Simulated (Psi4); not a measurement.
# VOF3 (SMILES [O]=[V]([F])([F])[F]) at BLYP/def2-SVP

Aim: the vertical ionisation energy of VOF3 at BLYP/def2-SVP, from 2 runs. 

Program for the calculation: Psi4 1.11.

11 further runs of the same task are left out: 8 that didn't finish, 3 set aside as unsound or not needed.

## (1) Starting point

The species is VOF3 (5 atoms), meant as a singlet with charge 0. SMILES: `[O]=[V]([F])([F])[F]`. Geometry: relaxed at PBE0-D4/def2-TZVP.

Bond lengths: O1–V2 1.541 Å, V2–F3 1.712 Å, V2–F4 1.712 Å, V2–F5 1.712 Å. Angles: O1–V2–F3 108.5°, O1–V2–F4 108.5°, O1–V2–F5 108.5°, F3–V2–F4 110.4°, F3–V2–F5 110.4°, F4–V2–F5 110.4°.

## (2) Energy and gradient at BLYP/def2-SVP

File f3ov.inp:

```
memory 1.6 GB

molecule {
  0 1
  O      1.08621458    -1.65672289     2.19321614
  V      0.03080254    -0.04610932     0.00907069
  F     -2.62180603     1.48419090     1.05219951
  F     -0.69409641    -2.01085757    -2.45664396
  F      2.29318265     2.09022607    -0.87607703
  units au
  symmetry c1
}

set {
  basis                def2-SVP
  puream               true
  e_convergence        1e-09
  d_convergence        1e-08
  scf_type             pk
  dft_radial_points    99
  dft_spherical_points 590
}

e = gradient("blyp")
```

Launch:

```
$ psi4 -n 1 f3ov.inp f3ov.out
```

f3ov.out:

```text
[...]
  Running in c1 symmetry.
[...]
  Nuclear repulsion =  344.146384054209477
[...]
  Multiplicity = 1
[...]
  Nalpha       = 29
  Nbeta        = 29
[...]
    Number of basis functions: 87
[...]
   @RKS iter   1: -1318.31100249399105   -5.03621e-01   1.07507e-02 ADIIS/DIIS
[...]
   @RKS iter  13: -1318.59579660903705    0.00000e+00   4.54031e-09 DIIS
[...]
    Orbital Energies [Eh]
    ---------------------
    Doubly Occupied:
       1A   -195.892854     2A    -24.323623     3A    -24.323580
       4A    -24.323568     5A    -21.984501     6A    -18.848578
       7A    -18.578641     8A    -18.578641     9A    -18.572156
      10A     -2.606710    11A     -1.690931    12A     -1.688323
      13A     -1.688319    14A     -1.057945    15A     -1.049228
      16A     -1.049216    17A     -0.846045    18A     -0.443533
      19A     -0.443523    20A     -0.434058    21A     -0.425528
      22A     -0.425525    23A     -0.403634    24A     -0.388473
      25A     -0.388471    26A     -0.373861    27A     -0.355464
      28A     -0.337309    29A     -0.337306
[...]
  @RKS Final Energy: -1318.59579660903705
   => Energetics <=
    Nuclear Repulsion Energy =            344.1463840542094772
    One-Electron Energy =               -2501.0312987618631269
    Two-Electron Energy =                 923.5130358003466426
    DFT Exchange-Correlation Energy =     -85.2239177017302580
    Empirical Dispersion Energy =           0.0000000000000000
    VV10 Nonlocal Energy =                  0.0000000000000000
    Total Energy =                      -1318.5957966090370519
[...]
 Multipole Moments:
 ------------------------------------------------------------------------------------
     Multipole            Electronic (a.u.)      Nuclear  (a.u.)        Total (a.u.)
 ------------------------------------------------------------------------------------
 L = 1.  Multiply by 2.5417464519 to convert [e a0] to [Debye]
 Dipole X            :         -0.4825586            0.4215757           -0.0609829
 Dipole Y            :          0.7363539           -0.6433307            0.0930232
 Dipole Z            :         -0.9987446            0.8724381           -0.1263064
 Magnitude           :                                                    0.1683019
[...]
  -Total Gradient:
     Atom            X                  Y                   Z
    ------   -----------------  -----------------  -----------------
       1       -0.014612460315     0.022295552690    -0.030233225027
       2        0.010643888717    -0.016238313899     0.021970283560
       3        0.009630593400    -0.005559146481    -0.003823308014
       4        0.002696669583     0.007129177072     0.008962921468
       5       -0.008132507659    -0.007725579411     0.003143087878
[...]
```

It took 13 s on 1 thread of Intel Xeon Platinum 8488C (Sapphire Rapids), shared host; peak memory 0.85 GiB.

## (3) The doublet cation

File f3ov.dat:

```
memory 1600 MB

molecule system {
  1 2
  O
  V 1 R2
  F 2 R3 1 A3
  F 2 R4 1 A4 3 D4
  F 2 R5 1 A5 4 D5

  R2 = 1.540848
  R3 = 1.711974
  A3 = 108.48036
  R4 = 1.711908
  A4 = 108.48189
  D4 = -120.00271
  R5 = 1.711934
  A5 = 108.48329
  D5 = -119.99796
  symmetry c1
}

set basis def2-SVP
set reference uks
set puream true
set e_convergence 1e-09
set d_convergence 1e-08
set scf_type pk
set dft_radial_points 99
set dft_spherical_points 590
set maxiter 200

e_tot, wfn = gradient("blyp", return_wfn=True)
oeprop(wfn, "LOWDIN_CHARGES", "WIBERG_LOWDIN_INDICES", "DIPOLE", title="BLYP")
print_variables()
```

Launch:

```
$ psi4 f3ov.dat f3ov.out -n 1
```

f3ov.out, shortened:

```text
[...]
  Running in c1 symmetry.
[...]
  Nuclear repulsion =  344.146307530627325
[...]
  Multiplicity = 2
[...]
  Nalpha       = 29
  Nbeta        = 28
[...]
    Number of basis functions: 87
[...]
   @UKS iter   1: -1317.92534716464320   -1.17967e-01   8.30987e-03 ADIIS/DIIS
[...]
   @UKS iter  32: -1318.11541770082499   -6.29825e-11   8.57296e-09 DIIS
[...]
   @S^2 Observed:                7.609539393E-01
[...]
  @UKS Final Energy: -1318.11541770082499
   => Energetics <=
    Nuclear Repulsion Energy =            344.1463075306273254
    One-Electron Energy =               -2483.7939806447620867
    Two-Electron Energy =                 906.2930462021880658
    DFT Exchange-Correlation Energy =     -84.7607907888785235
    Empirical Dispersion Energy =           0.0000000000000000
    VV10 Nonlocal Energy =                  0.0000000000000000
    Total Energy =                      -1318.1154177008249917
[...]
  -Total Gradient:
     Atom            X                  Y                   Z
    ------   -----------------  -----------------  -----------------
       1       -0.000001175256     0.002417294048     0.116525706824
       2       -0.000007348349    -0.005692260084    -0.130060133997
       3       -0.000014761806     0.003065278476     0.005272455097
       4       -0.004920798591     0.000176056768     0.004018536175
       5        0.004995750192     0.000222422347     0.004090822721
[...]
 Multipole Moments:
 ------------------------------------------------------------------------------------
     Multipole            Electronic (a.u.)      Nuclear  (a.u.)        Total (a.u.)
 ------------------------------------------------------------------------------------
 L = 1.  Multiply by 2.5417464519 to convert [e a0] to [Debye]
 Dipole X            :         -0.0000347            0.0000119           -0.0000228
 Dipole Y            :         -0.0985484           -0.0000044           -0.0985528
 Dipole Z            :          0.8833154           -1.1630777           -0.2797623
 Magnitude           :                                                    0.2966136
[...]
```

Wall time 29 s (1 thread of Intel Xeon Platinum 8488C (Sapphire Rapids), shared host); peak memory 0.86 GiB.

## (4) Results

At BLYP/def2-SVP:

```
                                          quantity           value
                        singlet VOF3: total energy  -1318.59580 Eh
                       singlet VOF3: dipole moment          0.43 D
                         singlet VOF3: HOMO energy        -9.18 eV
                         singlet VOF3: LUMO energy        -4.59 eV
                       singlet VOF3: HOMO–LUMO gap         4.59 eV
            singlet VOF3: largest force on an atom      2.073 eV/Å
                      doublet cation: total energy  -1318.11542 Eh
doublet cation: HOMO energy (highest over α and β)       -17.03 eV
 doublet cation: LUMO energy (lowest over α and β)       -16.91 eV
                              doublet cation: ⟨S²⟩           0.761
          doublet cation: largest force on an atom      6.694 eV/Å
vertical ionisation energy (to the doublet cation)       13.072 eV
```

The vertical ionisation energy comes to 13.07 eV (1261 kJ/mol). The largest force (singlet VOF3) is 2.07 eV/Å: the shape isn't a stationary point for this species at this level. The negative HOMO energy of the first species, 9.18 eV, lies 3.89 eV below that difference.
